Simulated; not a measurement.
# SiB4C: what a guessed cell relaxes into, part 2 of 3

Where does this trial cell of SiB4C go when cell and atoms are let free?

DFT PBE, scalar-relativistic, plane waves, PAW.

## 4. Coarse relaxation

input.yaml reads:

```yaml
crystal:
  lattice:
    - [0.0, 3.00281821, 3.00281821]
    - [3.00281821, 0.0, 3.00281821]
    - [3.00281821, 3.00281821, 0.0]
  atoms:
    - { symbol: Si, position: [0.0, 0.0, 0.0] }
    - { symbol: B, position: [0.87760997, 0.37413001, 0.37413001] }
    - { symbol: B, position: [0.37413001, 0.37413001, 0.37413001] }
    - { symbol: B, position: [0.37413001, 0.87760997, 0.37413001] }
    - { symbol: B, position: [0.37413001, 0.37413001, 0.87760997] }
    - { symbol: C, position: [0.75, 0.75, 0.75] }
basis:
  ecutwfc: 420
kpoints:
  mp_grid: { grid: [6, 6, 6] }
hamiltonian:
  xc: pbe
scf:
  occupations: { method: gaussian, width: 0.1 }
  lower_state_search: "off"
output:
  forces: true
  stress: true
  eigenvalues: true
relax:
  adjacent_minimum: "off"
  f_tol: 0.04
  max_steps: 70
  cell: { stress_tol: 0.4 }
```

Run with:

```bash
dft run input.yaml --threads 1 --pin off --max-ram 2560MiB --backend cpu --events-out ev --progress --plain --runs-dir out
```

The program printed:

```text
Warning: RAYON_NUM_THREADS=1 ignored (pool sized by the plan → 1); use --threads N
Engine: dft, x86_64-unknown-linux-gnu
Pseudopotentials: kind: paw
Pseudopotential: Si, paw, valence charge 4, recommended cutoff 420 eV (normal), Si.paw
Pseudopotential: B, paw, valence charge 3, recommended cutoff 420 eV (normal), B.paw
Pseudopotential: C, paw, valence charge 4, recommended cutoff 420 eV (normal), C.paw
Functional definition: PBE
  parameter kappa = 0.804
  parameter beta = 0.06672455060314922
  exchange = pbe_x(kappa = kappa, mu = beta*pi^2/3)
  correlation = pbe_c(beta = beta)
Crystal: 6 atoms, lattice volume = 54.152 Å³
Basis set: ecut = 420 eV, 1067 PW (Γ), exchange–correlation on 60×60×60 points (8 copies of the dense FFT grid, shifted against one another)
Bands: 16, of which v1, the nominal top of the filled ones, is band 10 counted from 1 (9 counted from 0)
Symmetry: 24 space group operations
Space group: F-43m (ITA 216), of the structure as read, at distance tolerance 3.8e-5 Å
k-points: 16 of 216 (time reversal used)
Non-local potential: Si, projectors of the file, l = 0: 2, l = 1: 2, l = 2: 2
Non-local potential: B, projectors of the file, l = 0: 2, l = 1: 2, l = 2: 1
Non-local potential: C, projectors of the file, l = 0: 2, l = 1: 2, l = 2: 1
PAW form: soft (Blöchl's): semilocal exchange-correlation on the pseudo side does not see the compensation charge
PAW one-centre angular grid: Si, 110 points (default); XC on 64 Gauss nodes
PAW one-centre angular grid: B, 110 points (default); XC on 64 Gauss nodes
PAW one-centre angular grid: C, 110 points (default); XC on 64 Gauss nodes
Initial density: superposition of atomic densities (neutral atoms: chi_scale 0, normalization atom), corrected by the library's trained network
Initial wavefunctions: pseudopotential atomic-orbital guess
Functional: x = pbe(κ = 0.804, μ = 0.2195149727645171), c = pbe(β = 0.06672455060314922)
SCF iter   1: F=—  HF=-1498.254726 eV  |F-HF|=—  |Δ(HF+E_count)|=         —  Δρ=8.43e-3  dr2=5.60e-2  ethr=1.77e-3  ⟨swp⟩=4.3  Hψ=1270  notcnv=0
preconditioner: auto → Kerker (q_TF=auto, 2.311 Å⁻¹)  [metal: Δε(μ)=0.123 eV  Ē_g=8.702 eV  σ=0.100 eV  W_gap=0.49  n_scr=14 (ndim 8)  ℏωp=22.6 eV  f_vac=0.000  D(μ)=1.95/eV (n_scr^D=14)]
SCF iter   2: F=—  HF=-1498.248163 eV  |F-HF|=—  |Δ(HF+E_count)|=   6.56e-3  Δρ=4.74e-3  dr2=1.75e-2  ethr=2.80e-4  ⟨swp⟩=1.0  Hψ=384  notcnv=0
SCF iter   3: F=—  HF=-1498.245015 eV  |F-HF|=—  |Δ(HF+E_count)|=   3.15e-3  Δρ=4.03e-4  dr2=6.76e-5  ethr=8.76e-5  ⟨swp⟩=2.2  Hψ=354  notcnv=0
SCF iter   4: F=—  HF=-1498.245011 eV  |F-HF|=—  |Δ(HF+E_count)|=   4.05e-6  Δρ=7.96e-5  dr2=3.68e-6  ethr=3.38e-7  ⟨swp⟩=2.3  Hψ=410  notcnv=0
SCF iter   5: F=—  HF=-1498.245011 eV  |F-HF|=—  |Δ(HF+E_count)|=   6.74e-7  Δρ=1.64e-5  dr2=1.61e-7  ethr=1.84e-8  ⟨swp⟩=2.1  Hψ=402  notcnv=0
SCF iter   6: F=-1498.245011 eV  HF=-1498.245011 eV  |F-HF|=3.75e-10  |Δ(HF+E_count)|=   3.75e-8  Δρ=1.14e-6  dr2=8.84e-10  ethr=5.00e-10  ⟨swp⟩=6.9  Hψ=1019  notcnv=0
SCF 1 converged in 6 iterations: F = -1498.245011 eV  dr2 = 8.84e-10
relax step   1: F+E_penalty+E_count = -1498.24501053 eV  Δ(F+E_penalty+E_count) = +0.000e0 eV  max|allowed force component| = 5.240e-2 eV/Å  Δτ_max = 0.0000 Å  P = -27.294 GPa  Ω = 54.152 Å³  (6 SCF iters, dr2 threshold 1.00e-7 eV, accepted)
Crystal: 6 atoms, lattice volume = 46.642 Å³
Basis set: ecut = 420 eV, 941 PW (Γ), exchange–correlation on 60×60×60 points (8 copies of the dense FFT grid, shifted against one another)
Initial density: handed on by an earlier stage of this run
Initial wavefunctions: those handed on with the density
iter 1 solved again at ethr=6.19e-4 eV; its pass at ethr=3.10e-3 eV (dr2=1.24e-1 eV) is discarded
SCF iter   1: F=—  HF=-1499.270958 eV  |F-HF|=—  |Δ(HF+E_count)|=         —  Δρ=1.14e-2  dr2=1.21e-1  ethr=6.19e-4  ⟨swp⟩=1.0  Hψ=1818  notcnv=0
preconditioner: auto → none  [insulator: Δε(μ)=0.177 eV  Ē_g=9.790 eV  σ=0.100 eV  W_gap=0.74  n_scr=14 (ndim 8)  ℏωp=24.3 eV  f_vac=0.000  D(μ)=0.72/eV (n_scr^D=0)  ε∞_Penn≈7.2]
SCF iter   2: F=—  HF=-1499.237849 eV  |F-HF|=—  |Δ(HF+E_count)|=   3.31e-2  Δρ=3.82e-3  dr2=1.10e-2  ethr=6.05e-4  ⟨swp⟩=3.0  Hψ=451  notcnv=0
SCF iter   3: F=—  HF=-1499.234843 eV  |F-HF|=—  |Δ(HF+E_count)|=   3.01e-3  Δρ=6.17e-4  dr2=1.02e-4  ethr=5.48e-5  ⟨swp⟩=2.2  Hψ=388  notcnv=0
SCF iter   4: F=—  HF=-1499.234823 eV  |F-HF|=—  |Δ(HF+E_count)|=   1.99e-5  Δρ=1.34e-4  dr2=1.04e-5  ethr=5.12e-7  ⟨swp⟩=2.8  Hψ=426  notcnv=0
SCF iter   5: F=—  HF=-1499.234820 eV  |F-HF|=—  |Δ(HF+E_count)|=   2.99e-6  Δρ=3.29e-5  dr2=6.39e-7  ethr=5.21e-8  ⟨swp⟩=2.1  Hψ=392  notcnv=0
SCF iter   6: F=-1499.234820 eV  HF=-1499.234820 eV  |F-HF|=3.32e-9  |Δ(HF+E_count)|=   1.07e-7  Δρ=4.79e-6  dr2=9.15e-9  ethr=3.00e-9  ⟨swp⟩=4.9  Hψ=1057  notcnv=0
SCF 2 converged in 6 iterations: F = -1499.234820 eV  dr2 = 9.15e-9
relax step   2: F+E_penalty+E_count = -1499.23482034 eV  Δ(F+E_penalty+E_count) = -9.898e-1 eV  max|allowed force component| = 6.613e-2 eV/Å  Δτ_max = 0.0078 Å  P = -11.822 GPa  Ω = 46.642 Å³  energy of the carried Pulay correction = +1.107e-2 eV  (6 SCF iters, dr2 threshold 6.00e-7 eV, accepted)
Crystal: 6 atoms, lattice volume = 42.151 Å³
Basis set: ecut = 420 eV, 869 PW (Γ), exchange–correlation on 60×60×60 points (8 copies of the dense FFT grid, shifted against one another)
iter 1 solved again at ethr=4.30e-4 eV; its pass at ethr=3.10e-3 eV (dr2=8.59e-2 eV) is discarded
SCF iter   1: F=—  HF=-1499.360466 eV  |F-HF|=—  |Δ(HF+E_count)|=         —  Δρ=1.04e-2  dr2=8.47e-2  ethr=4.30e-4  ⟨swp⟩=1.0  Hψ=1768  notcnv=0
preconditioner: auto → Kerker (q_TF=auto, 2.410 Å⁻¹)  [metal: Δε(μ)=0.082 eV  Ē_g=10.597 eV  σ=0.100 eV  W_gap=0.40  n_scr=14 (ndim 8)  ℏωp=25.6 eV  f_vac=0.000  D(μ)=1.52/eV (n_scr^D=14)]
SCF iter   2: F=—  HF=-1499.343808 eV  |F-HF|=—  |Δ(HF+E_count)|=   1.67e-2  Δρ=6.18e-3  dr2=3.05e-2  ethr=4.24e-4  ⟨swp⟩=1.0  Hψ=256  notcnv=0
SCF iter   3: F=—  HF=-1499.334810 eV  |F-HF|=—  |Δ(HF+E_count)|=   9.00e-3  Δρ=4.96e-4  dr2=8.09e-5  ethr=1.53e-4  ⟨swp⟩=2.6  Hψ=393  notcnv=0
SCF iter   4: F=—  HF=-1499.334787 eV  |F-HF|=—  |Δ(HF+E_count)|=   2.31e-5  Δρ=5.82e-5  dr2=2.12e-6  ethr=4.04e-7  ⟨swp⟩=2.3  Hψ=417  notcnv=0
iter 5 did not close the SCF: its close was put off for the readings that it lacked (scf_convergence_deferred on its scf_iter line)
SCF iter   5: F=-1499.334787 eV  HF=-1499.334787 eV  |F-HF|=3.60e-8  |Δ(HF+E_count)|=   4.38e-7  Δρ=1.07e-5  dr2=5.98e-8  ethr=1.06e-8  ⟨swp⟩=2.3  Hψ=394  notcnv=0
SCF iter   6: F=-1499.334787 eV  HF=-1499.334787 eV  |F-HF|=3.25e-10  |Δ(HF+E_count)|=   1.51e-8  Δρ=1.23e-6  dr2=5.45e-10  ethr=2.99e-10  ⟨swp⟩=2.2  Hψ=939  notcnv=0
SCF 3 converged in 6 iterations: F = -1499.334787 eV  dr2 = 5.45e-10
relax step   3: F+E_penalty+E_count = -1499.33478679 eV  Δ(F+E_penalty+E_count) = -9.997e-2 eV  max|allowed force component| = 1.343e-2 eV/Å  Δτ_max = 0.0152 Å  P = +6.941 GPa  Ω = 42.151 Å³  energy of the carried Pulay correction = +1.851e-2 eV  (6 SCF iters, dr2 threshold 6.00e-7 eV, accepted)
Crystal: 6 atoms, lattice volume = 43.672 Å³
iter 1 solved again at ethr=5.64e-5 eV; its pass at ethr=3.10e-3 eV (dr2=1.13e-2 eV) is discarded
SCF iter   1: F=—  HF=-1499.365942 eV  |F-HF|=—  |Δ(HF+E_count)|=         —  Δρ=3.65e-3  dr2=1.15e-2  ethr=5.64e-5  ⟨swp⟩=1.0  Hψ=1623  notcnv=0
preconditioner: auto → none  [insulator: Δε(μ)=0.101 eV  Ē_g=10.308 eV  σ=0.100 eV  W_gap=0.51  n_scr=14 (ndim 8)  ℏωp=25.1 eV  f_vac=0.000  D(μ)=1.18/eV (n_scr^D=8)  ε∞_Penn≈6.9]
SCF iter   2: F=—  HF=-1499.363024 eV  |F-HF|=—  |Δ(HF+E_count)|=   2.92e-3  Δρ=1.32e-3  dr2=1.29e-3  ethr=5.64e-5  ⟨swp⟩=2.0  Hψ=367  notcnv=0
SCF iter   3: F=—  HF=-1499.362694 eV  |F-HF|=—  |Δ(HF+E_count)|=   3.30e-4  Δρ=1.89e-4  dr2=1.23e-5  ethr=6.44e-6  ⟨swp⟩=2.1  Hψ=381  notcnv=0
SCF iter   4: F=—  HF=-1499.362694 eV  |F-HF|=—  |Δ(HF+E_count)|=   6.88e-7  Δρ=3.83e-5  dr2=6.79e-7  ethr=6.14e-8  ⟨swp⟩=2.8  Hψ=429  notcnv=0
iter 5 did not close the SCF: its close was put off for the readings that it lacked (scf_convergence_deferred on its scf_iter line)
SCF iter   5: F=-1499.362694 eV  HF=-1499.362694 eV  |F-HF|=1.38e-8  |Δ(HF+E_count)|=   1.53e-7  Δρ=1.15e-5  dr2=4.26e-8  ethr=3.40e-9  ⟨swp⟩=2.1  Hψ=389  notcnv=0
SCF iter   6: F=-1499.362694 eV  HF=-1499.362694 eV  |F-HF|=3.18e-12  |Δ(HF+E_count)|=   3.28e-9  Δρ=1.70e-6  dr2=7.12e-10  ethr=2.13e-10  ⟨swp⟩=1.6  Hψ=741  notcnv=0
SCF 4 converged in 6 iterations: F = -1499.362694 eV  dr2 = 7.12e-10
relax step   4: F+E_penalty+E_count = -1499.36269362 eV  Δ(F+E_penalty+E_count) = -2.791e-2 eV  max|allowed force component| = 2.219e-3 eV/Å  Δτ_max = 0.0005 Å  P = -0.381 GPa  Ω = 43.672 Å³  energy of the carried Pulay correction = +1.592e-2 eV  (6 SCF iters, dr2 threshold 6.00e-7 eV, accepted)
Basis set: ecut = 420 eV, 869 PW (Γ), exchange–correlation on 54×54×54 points (8 copies of the dense FFT grid, shifted against one another)
Initial wavefunctions: pseudopotential atomic-orbital guess (no wavefunctions were taken with the density)
iter 1 solved again at ethr=1.02e-7 eV; its pass at ethr=3.10e-3 eV (dr2=2.05e-5 eV) is discarded
SCF iter   1: F=—  HF=-1499.355320 eV  |F-HF|=—  |Δ(HF+E_count)|=         —  Δρ=3.92e-4  dr2=9.10e-6  ethr=1.02e-7  ⟨swp⟩=3.0  Hψ=1929  notcnv=0
preconditioner: auto → none  [insulator: Δε(μ)=0.106 eV  Ē_g=10.309 eV  σ=0.100 eV  W_gap=0.53  n_scr=14 (ndim 8)  ℏωp=25.1 eV  f_vac=0.000  D(μ)=1.15/eV (n_scr^D=8)  ε∞_Penn≈6.9]
SCF iter   2: F=—  HF=-1499.355331 eV  |F-HF|=—  |Δ(HF+E_count)|=   1.07e-5  Δρ=1.98e-4  dr2=2.10e-6  ethr=4.55e-8  ⟨swp⟩=2.1  Hψ=403  notcnv=0
SCF iter   3: F=—  HF=-1499.355338 eV  |F-HF|=—  |Δ(HF+E_count)|=   7.09e-6  Δρ=1.02e-5  dr2=1.30e-8  ethr=1.05e-8  ⟨swp⟩=2.1  Hψ=420  notcnv=0
iter 4 did not close the SCF: its close was put off for the readings that it lacked (scf_convergence_deferred on its scf_iter line)
SCF iter   4: F=-1499.355338 eV  HF=-1499.355338 eV  |F-HF|=8.74e-10  |Δ(HF+E_count)|=   1.79e-8  Δρ=1.83e-6  dr2=1.53e-9  ethr=6.49e-11  ⟨swp⟩=2.1  Hψ=403  notcnv=0
iter 5 did not close the SCF: its close was put off for the readings that it lacked (scf_convergence_deferred on its scf_iter line)
SCF iter   5: F=-1499.355338 eV  HF=-1499.355338 eV  |F-HF|=4.37e-11  |Δ(HF+E_count)|=  2.27e-10  Δρ=3.62e-7  dr2=6.78e-11  ethr=7.64e-12  ⟨swp⟩=2.1  Hψ=396  notcnv=0
SCF iter   6: F=-1499.355338 eV  HF=-1499.355338 eV  |F-HF|=4.55e-13  |Δ(HF+E_count)|=  1.68e-11  Δρ=8.43e-8  dr2=1.27e-12  ethr=1.00e-12  ⟨swp⟩=1.8  Hψ=710  notcnv=0
SCF 5 converged in 6 iterations: F = -1499.355338 eV  dr2 = 1.27e-12
relax step   5: F+E_penalty+E_count = -1499.35533818 eV  Δ(F+E_penalty+E_count) = +7.355e-3 eV  max|allowed force component| = 2.606e-3 eV/Å  Δτ_max = 0.0000 Å  P = -0.618 GPa  Ω = 43.672 Å³  stress off target by 6.18e-1 GPa  SCF on the basis re-selected at this cell (its energy is not comparable with the rows above)  (6 SCF iters)
basis re-selected at this cell: Δ(F+E_penalty+E_count) = +7.355e-3 eV, ΔP = -0.237 GPa vs the last step (what re-selecting the basis moved, of the pressure what is left beyond the Pulay correction that the steps carried, after the strain that the cell walked since its last selection, with what the two solves' SCF thresholds leave and, on support functions, any second-order correction that the steps lacked; it is no measure of the basis error at this ecutwfc). The dense FFT grid was sized anew with the basis: this SCF ran on 27×27×27 points, the steps before it on 30×30×30, so part of this shift can come from that change (see relax.cell in the input reference). This SCF's stress stands 6.18e-1 GPa from its target on what of the cell is left free (relax.cell.stress_tol is 4.00e-1 GPa) and its largest allowed force component is 2.61e-3 eV/Å (relax.f_tol is 4.00e-2 eV/Å): not within both, so this SCF does not close the relaxation
Crystal: 6 atoms, lattice volume = 43.534 Å³
iter 1 solved again at ethr=4.32e-7 eV; its pass at ethr=3.10e-3 eV (dr2=8.63e-5 eV) is discarded
SCF iter   1: F=—  HF=-1499.355900 eV  |F-HF|=—  |Δ(HF+E_count)|=         —  Δρ=3.15e-4  dr2=8.81e-5  ethr=4.32e-7  ⟨swp⟩=1.2  Hψ=1398  notcnv=0
preconditioner: auto → none  [insulator: Δε(μ)=0.106 eV  Ē_g=10.335 eV  σ=0.100 eV  W_gap=0.53  n_scr=14 (ndim 8)  ℏωp=25.2 eV  f_vac=0.000  D(μ)=1.13/eV (n_scr^D=8)  ε∞_Penn≈6.9]
SCF iter   2: F=—  HF=-1499.355863 eV  |F-HF|=—  |Δ(HF+E_count)|=   3.71e-5  Δρ=1.06e-4  dr2=8.25e-6  ethr=4.32e-7  ⟨swp⟩=2.1  Hψ=393  notcnv=0
iter 3 did not close the SCF: its close was put off for the readings that it lacked (scf_convergence_deferred on its scf_iter line)
SCF iter   3: F=-1499.355861 eV  HF=-1499.355861 eV  |F-HF|=2.00e-7  |Δ(HF+E_count)|=   2.18e-6  Δρ=2.20e-5  dr2=2.55e-7  ethr=4.12e-8  ⟨swp⟩=2.0  Hψ=388  notcnv=0
iter 4 did not close the SCF: its close was put off for the readings that it lacked (scf_convergence_deferred on its scf_iter line)
SCF iter   4: F=-1499.355861 eV  HF=-1499.355861 eV  |F-HF|=1.42e-9  |Δ(HF+E_count)|=   6.92e-8  Δρ=5.30e-6  dr2=5.54e-9  ethr=1.27e-9  ⟨swp⟩=2.6  Hψ=408  notcnv=0
iter 5 did not close the SCF: its close was put off for the readings that it lacked (scf_convergence_deferred on its scf_iter line)
SCF iter   5: F=-1499.355861 eV  HF=-1499.355861 eV  |F-HF|=4.05e-11  |Δ(HF+E_count)|=  5.60e-10  Δρ=1.06e-6  dr2=2.79e-10  ethr=2.77e-11  ⟨swp⟩=2.4  Hψ=426  notcnv=0
SCF iter   6: F=-1499.355861 eV  HF=-1499.355861 eV  |F-HF|=6.82e-13  |Δ(HF+E_count)|=  6.21e-11  Δρ=4.48e-8  dr2=2.93e-13  ethr=1.40e-12  ⟨swp⟩=1.0  Hψ=722  notcnv=0
SCF 6 converged in 6 iterations: F = -1499.355861 eV  dr2 = 2.93e-13
relax step   6: F+E_penalty+E_count = -1499.35586092 eV  Δ(F+E_penalty+E_count) = -5.227e-4 eV  max|allowed force component| = 1.131e-3 eV/Å  Δτ_max = 0.0006 Å  P = +0.002 GPa  Ω = 43.534 Å³  energy of the carried Pulay correction = +2.500e-4 eV  (6 SCF iters, dr2 threshold 6.00e-7 eV, accepted)
iter 1 solved again at ethr=9.49e-8 eV; its pass at ethr=3.10e-3 eV (dr2=1.90e-5 eV) is discarded
SCF iter   1: F=—  HF=-1499.355664 eV  |F-HF|=—  |Δ(HF+E_count)|=         —  Δρ=9.51e-6  dr2=8.18e-9  ethr=9.49e-8  ⟨swp⟩=3.0  Hψ=1933  notcnv=0
preconditioner: auto → none  [insulator: Δε(μ)=0.105 eV  Ē_g=10.335 eV  σ=0.100 eV  W_gap=0.53  n_scr=14 (ndim 8)  ℏωp=25.2 eV  f_vac=0.000  D(μ)=1.14/eV (n_scr^D=8)  ε∞_Penn≈6.9]
SCF iter   2: F=—  HF=-1499.355651 eV  |F-HF|=—  |Δ(HF+E_count)|=   1.27e-5  Δρ=4.76e-6  dr2=1.72e-9  ethr=4.09e-11  ⟨swp⟩=2.2  Hψ=434  notcnv=0
iter 3 did not close the SCF: its close was put off for the readings that it lacked (scf_convergence_deferred on its scf_iter line)
SCF iter   3: F=-1499.355651 eV  HF=-1499.355651 eV  |F-HF|=3.43e-11  |Δ(HF+E_count)|=   4.28e-9  Δρ=5.64e-7  dr2=1.04e-10  ethr=8.60e-12  ⟨swp⟩=2.2  Hψ=420  notcnv=0
iter 4 did not close the SCF: its close was put off for the readings that it lacked (scf_convergence_deferred on its scf_iter line)
SCF iter   4: F=-1499.355651 eV  HF=-1499.355651 eV  |F-HF|=2.73e-12  |Δ(HF+E_count)|=  3.18e-12  Δρ=1.99e-7  dr2=6.80e-12  ethr=1.00e-12  ⟨swp⟩=2.0  Hψ=381  notcnv=0
iter 5 did not close the SCF: its close was put off for the readings that it lacked (scf_convergence_deferred on its scf_iter line)
SCF iter   5: F=-1499.355651 eV  HF=-1499.355651 eV  |F-HF|=0.00e0  |Δ(HF+E_count)|=  4.77e-12  Δρ=1.75e-8  dr2=6.59e-14  ethr=1.00e-12  ⟨swp⟩=1.0  Hψ=256  notcnv=0
iter 6 did not close the SCF: its close was put off for the readings that it lacked (scf_convergence_deferred on its scf_iter line)
SCF iter   6: F=-1499.355651 eV  HF=-1499.355651 eV  |F-HF|=4.55e-13  |Δ(HF+E_count)|=  2.27e-13  Δρ=5.48e-9  dr2=2.59e-14  ethr=1.00e-12  ⟨swp⟩=1.0  Hψ=256  notcnv=0
SCF iter   7: F=-1499.355651 eV  HF=-1499.355651 eV  |F-HF|=0.00e0  |Δ(HF+E_count)|=  4.55e-13  Δρ=1.28e-9  dr2=6.45e-16  ethr=1.00e-12  ⟨swp⟩=1.0  Hψ=576  notcnv=0
SCF 7 converged in 7 iterations: F = -1499.355651 eV  dr2 = 6.45e-16
relax step   7: F+E_penalty+E_count = -1499.35565146 eV  Δ(F+E_penalty+E_count) = +2.095e-4 eV  max|allowed force component| = 1.159e-3 eV/Å  Δτ_max = 0.0000 Å  P = -0.005 GPa  Ω = 43.534 Å³  stress off target by 4.63e-3 GPa  SCF on the basis re-selected at this cell (its energy is not comparable with the rows above)  (7 SCF iters)
basis re-selected at this cell: Δ(F+E_penalty+E_count) = +2.095e-4 eV, ΔP = -0.006 GPa vs the last step (what re-selecting the basis moved, of the pressure what is left beyond the Pulay correction that the steps carried, after the strain that the cell walked since its last selection, with what the two solves' SCF thresholds leave and, on support functions, any second-order correction that the steps lacked; it is no measure of the basis error at this ecutwfc). This SCF's stress stands 4.63e-3 GPa from its target on what of the cell is left free (relax.cell.stress_tol is 4.00e-1 GPa) and its largest allowed force component is 1.16e-3 eV/Å (relax.f_tol is 4.00e-2 eV/Å): within both
SCF converged after 7 iterations
Free energy (F): -1499.355651 eV
Harris-Foulkes:  -1499.355651 eV  (|F-HF|=0.00e0)
Internal energy: -1499.349944 eV  (E = F + TS)
E sigma→0 (E₀):  -1499.352798 eV
Entropy (-TS):   -0.005708 eV (-0.951 meV/atom)
Fermi energy:    13.239680 eV
--- Per-component energies (eV) ---
  E_band       = 116.828525
  E_kinetic    = 314.839124
  E_local      = -49.767688  (includes V_loc(G=0)·N_el)
  E_nonlocal   = 99.240651
  E_hartree    = 14.482899
  E_xc         = -232.436998
  E_vxc        = -260.173538  (∫ρ·V_xc dr)
  E_paw        = -923.198202  (= ΣΔE_a)
  E_vpaw       = -16.275821  (= ΣTr[D̂ρ^β])
  E_aug_tail   = -0.000001  (compensation charges beyond the density's cutoff)
  E_ewald      = -722.509728
  E_smearing   = -0.005708  (= −TS)
  E_closure    = 0.000000  (closes the sum)
  Σ components = -1499.355651   (vs F -1499.355651, Δ=0.00e0)
--- Forces (eV/Å), atoms counted from 1 ---
  atom   1  Si     0.00000000    -0.00000000    -0.00000000
  atom   2  B     -0.00115940     0.00115940     0.00115940
  atom   3  B     -0.00115940    -0.00115940    -0.00115940
  atom   4  B      0.00115940    -0.00115940     0.00115940
  atom   5  B      0.00115940     0.00115940    -0.00115940
  atom   6  C      0.00000000    -0.00000000    -0.00000000
  max |Σ_I F_I| component: 3.15e-16 eV/Å
--- Stress (GPa, compression-positive) ---
       -0.004628      -0.000000      -0.000000
       -0.000000      -0.004628       0.000000
       -0.000000      -0.000000      -0.004628
  P = ⅓ Tr σ = -0.0046 GPa (-0.046 kbar)
--- Band table (eV; the first three rows and the last of 16) ---
  k-point 0: bands = ["-4.9412", "4.0420", "6.1485", "6.1485", "6.1485", "6.5252", "8.8779", "8.8779", "8.8779", "10.5157", "10.5157", "11.9835", "12.7246", "12.7246", "12.7246", "21.1976"]
  k-point 1: bands = ["-4.6034", "3.0001", "4.4738", "5.9550", "5.9550", "7.1522", "8.7805", "8.7805", "9.9992", "10.1677", "10.1677", "12.6608", "14.3636", "14.3636", "14.5248", "19.9273"]
  k-point 2: bands = ["-3.5956", "0.3659", "4.0980", "5.7913", "5.7913", "6.8196", "7.6025", "7.6025", "11.2435", "11.7644", "11.7644", "15.9067", "16.2073", "16.3341", "16.3341", "18.8195"]
  k-point 15: bands = ["-0.7727", "-0.2451", "0.5711", "1.2428", "5.7759", "6.2582", "9.5553", "10.8015", "13.8182", "14.2263", "14.8046", "15.3536", "15.6272", "16.6504", "17.7281", "18.5476"]
--- Relaxed structure (5 steps of the walk, 5 accepted, 2 SCFs on fresh bases) ---
  F+E_penalty+E_count = -1499.35565146 eV   max|allowed force component| = 1.159e-3 eV/Å   (the final SCF, on the basis selected at the relaxed cell)
  cell:  # Å, volume = 43.5344 Å³
    - [1.2127578048318326e-32, 2.7921213350716325, 2.7921213350716325]
    - [2.7921213350716325, 3.3632422618883774e-33, 2.7921213350716325]
    - [2.7921213350716325, 2.7921213350716325, -2.2416684983066385e-33]
  atoms:
    - { symbol: Si, position: [2.5575192540348295e-20, 7.070788525857518e-20, 7.672557762101584e-20] }
    - { symbol: B, position: [0.8710423027977334, 0.37631923240075543, 0.3763192324007554] }
    - { symbol: B, position: [0.37631923240075543, 0.37631923240075543, 0.37631923240075543] }
    - { symbol: B, position: [0.37631923240075543, 0.8710423027977334, 0.3763192324007554] }
    - { symbol: B, position: [0.37631923240075543, 0.37631923240075543, 0.8710423027977334] }
    - { symbol: C, position: [0.7499999999999999, 0.7499999999999999, 0.7499999999999999] }
```

Run time: 8.4 s. Hardware: 1 thread of Intel Xeon 6975P-C (Granite Rapids), shared host; peak memory 0.35 GiB.

Step by step:

| step | E - E(step 1) (eV/cell) | largest force component (eV/Å) | pressure (GPa) | volume (Å³) |
| --- | --- | --- | --- | --- |
| 1 | 0.0000 | 0.0524 | -27.29 | 54.15 |
| 2 | -0.9898 | 0.0661 | -11.82 | 46.64 |
| 3 | -1.0898 | 0.0134 | 6.94 | 42.15 |
| 4 | -1.1177 | 0.0022 | -0.38 | 43.67 |
| 5 | -1.1103 | 0.0026 | -0.62 | 43.67 |
| 6 | -1.1109 | 0.0011 | 0.00 | 43.53 |
| 7 | -1.1106 | 0.0012 | 0.00 | 43.53 |

Step 1 is the start. Steps 5, 7 each repeat the geometry before them on a plane-wave basis chosen anew, so the energy can jump there without any move.

Lengths and angles in the start's conventional setting:

|  | before | after | change |
| --- | --- | --- | --- |
| a (Å) | 6.006 | 5.584 | -7.0 % |
| b (Å) | 6.006 | 5.584 | -7.0 % |
| c (Å) | 6.006 | 5.584 | -7.0 % |
| volume (Å³/atom) | 9.03 | 7.26 | -19.6 % |
| shortest distance (Å) | 2.109 | 1.953 | -7.4 % |
| space group (0.01 Å) | F-43m | F-43m | same |

The run keeps the 24 symmetry operations of the start, so it could not have lowered the symmetry.

(Continued in part 3 of 3.)
